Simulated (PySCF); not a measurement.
# CH2I (SMILES [CH2]I): UMP2/STO-3G

Aim: the vertical doublet–quartet gap of CH2I at UMP2/STO-3G, from 2 runs. The job is set up through a Python script.

The calculation is run with PySCF 2.14.0.

6 further runs of the same task are left out: 6 set aside as unsound or not needed.

## 1. Starting point

CH2I has 4 atoms, charge 0, and is taken as a doublet. As SMILES, `[CH2]I`. Geometry: relaxed at PBE0-D4/def2-TZVP.

Bond lengths: C1–I2 2.029 Å, C1–H3 1.079 Å, C1–H4 1.079 Å. Angles: I2–C1–H3 118.4°, I2–C1–H4 118.4°, H3–C1–H4 123.2°.

## 2. The energy at UMP2/STO-3G

File input.py:

```python
from pyscf import gto, scf, mp

mol = gto.M(
    atom='C -0.070900 -0.169000 -0.184000; I 0.615100 1.076500 1.262900; H -0.769400 0.220900 -0.907400; H 0.280600 -1.188700 -0.191800',
    basis='sto-3g',
    max_memory=1860,
    charge=0,
    spin=1,
    verbose=3,
)

mf = scf.UHF(mol)
mf.conv_tol = 1e-10
mf.kernel()
if not mf.converged:
    mf = mf.newton().run(mf.mo_coeff, mf.mo_occ)

pt = mp.MP2(mf, frozen=19).run()
energy = pt.e_tot
print('Final energy', energy)
```

Launch:

```
$ OMP_NUM_THREADS=1 python input.py
```

The log of the run:

```text
converged SCF energy = -6889.19870392244  <S^2> = 0.77350298  2S+1 = 2.0233665
E(UMP2) = -6889.24446203664  E_corr = -0.0457581141980057
E(SCS-UMP2) = -6889.24961704714  E_corr = -0.0509131246954181
Final energy -6889.244462036641
```

Run time: 0.72 s. Hardware: 1 thread of Arm Neoverse V2, shared host; peak memory 0.12 GiB.

## 3. The quartet at the same level

File input.xyz:

```xyz
4

C     -0.070900    -0.169000    -0.184000
I      0.615100     1.076500     1.262900
H     -0.769400     0.220900    -0.907400
H      0.280600    -1.188700    -0.191800
```

File calc.py:

```python
from pyscf import gto, mp

mol = gto.Mole()
mol.atom = 'input.xyz'
mol.max_memory = 1860
mol.spin = 3
mol.verbose = 3
mol.basis = 'sto-3g'
mol.charge = 0
mol.build()

mf = mol.UHF()
mf.conv_tol = 1e-10
mf.kernel()
if not mf.converged:
    mf = mf.newton().run(mf.mo_coeff, mf.mo_occ)

pt = mp.MP2(mf, frozen=19).run()
e_tot = pt.e_tot
print('E(%s) = %.9f' % ('MP2', e_tot))
```

Launch:

```
$ OMP_NUM_THREADS=1 python calc.py
```

The log of the run:

```text
WARN: HOMO -0.0411766510197645 >= LUMO -0.549112022268485

converged SCF energy = -6888.95234611333  <S^2> = 3.7608902  2S+1 = 4.0054414
E(UMP2) = -6888.98062866077  E_corr = -0.0282825474380196
E(SCS-UMP2) = -6888.98415175216  E_corr = -0.0318056388263763
E(MP2) = -6888.980628661
```

Run time: 0.75 s. Hardware: 1 thread of Arm Neoverse V2, shared host; peak memory 0.12 GiB.

## 4. Outcome

At UMP2/STO-3G, 19 core orbitals frozen:

| quantity | value |
| --- | --- |
| doublet: total energy | -6889.24446 Eh |
| doublet: dipole moment (Hartree–Fock density) | 1.30 D |
| doublet: HOMO energy (Hartree–Fock orbitals) (highest over α and β) | -6.91 eV |
| doublet: LUMO energy (Hartree–Fock orbitals) (lowest over α and β) | 8.20 eV |
| doublet: correlation energy (19 core orbitals frozen) | -45.8 mEh |
| doublet: ⟨S²⟩ of the reference determinant | 0.774 |
| quartet: total energy | -6888.98063 Eh |
| quartet: dipole moment (Hartree–Fock density) | 1.41 D |
| quartet: HOMO energy (Hartree–Fock orbitals) (highest over α and β) | -1.32 eV |
| quartet: LUMO energy (Hartree–Fock orbitals) (lowest over α and β) | 1.48 eV |
| quartet: correlation energy (19 core orbitals frozen) | -28.3 mEh |
| quartet: ⟨S²⟩ of the reference determinant | 3.761 |
| vertical energy of the quartet above the doublet | 7.179 eV |

What this shows: At this shape the quartet lies 7.18 eV (166 kcal/mol) above the doublet. In a minimal basis such a difference can be off by several eV, whatever the method. Relativity is left out (doublet) although the molecule holds a heavy atom. Mulliken charges (quartet) of the mean-field density run from -0.29 on C1 to +0.28 on I2; they depend strongly on the basis. Relativity is left out (quartet) although the molecule holds a heavy atom.
